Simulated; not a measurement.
# LiInIr: a listed cell, distorted in several ways

Program: an electronic-structure code. Level of theory: DFT PBEsol, scalar-relativistic, plane waves, PAW. These are calculated values, not measurements.

## 1. The structure to begin with

The structure is hexagonal, space group P-6m2 (No. 187). Conventional cell: a = 4.364 Å, b = 4.364 Å, c = 2.904 Å, α = 90.00°, β = 90.00°, γ = 120.00°. Li (site symmetry -6m2) is surrounded by 3 Ir at 2.52 Å. In (site symmetry -6m2) has 2 In at 2.90 Å and 6 Li at 2.91 Å and 6 Ir at 2.91 Å as nearest neighbours. Ir (site symmetry -6m2) is surrounded by 3 Li at 2.52 Å.

Structure file:

```cif
data_structure
_symmetry_space_group_name_H-M 'P-6m2'
_symmetry_Int_Tables_number 187
_cell_length_a 4.3637
_cell_length_b 4.3637
_cell_length_c 2.9042
_cell_angle_alpha 90.000
_cell_angle_beta 90.000
_cell_angle_gamma 120.000
_cell_volume 47.89
loop_
_atom_site_label
_atom_site_type_symbol
_atom_site_symmetry_multiplicity
_atom_site_Wyckoff_symbol
_atom_site_fract_x
_atom_site_fract_y
_atom_site_fract_z
_atom_site_occupancy
Li1 Li 1 a 0.00000 0.00000 0.00000 1
In1 In 1 d 0.33333 0.66667 0.50000 1
Ir1 Ir 1 e 0.66667 0.33333 0.00000 1
```

The structure comes from the Materials Project (structure only).

## 2. A distortion that keeps the symmetry

Against the listed cell: strain xx, yy, zz, yz, xz, xy = +3.6, +3.6, +6.6, +0.0, +0.0, +0.0 %.

input.yaml

```yaml
crystal:
  lattice:
    - [4.5217935206, 0.0, 0.0]
    - [-2.2608967602, 3.9159880595, 0.0]
    - [0.0, 0.0, 3.0965566404]
  atoms:
    - { symbol: Li, position: [0.0, 0.0, 0.0] }
    - { symbol: In, position: [0.33333333, 0.66666667, 0.5] }
    - { symbol: Ir, position: [0.66666667, 0.33333333, 0.0] }
basis:
  ecutwfc: 420
kpoints:
  mp_grid: { grid: [12, 12, 14] }
hamiltonian:
  xc: pbesol
scf:
  occupations: { method: gaussian, width: 0.1 }
output:
  forces: true
  stress: true
  eigenvalues: true
```

The run is started by

```console
$ dft run input.yaml --threads 1 --pin off --max-ram 1331MiB --backend cpu --events-out ev --progress --plain --runs-dir out
```

What time and memory should one allow on 1 thread of an x86-64 CPU, shared host?

About 24 s, with a peak of 0.5 GiB.
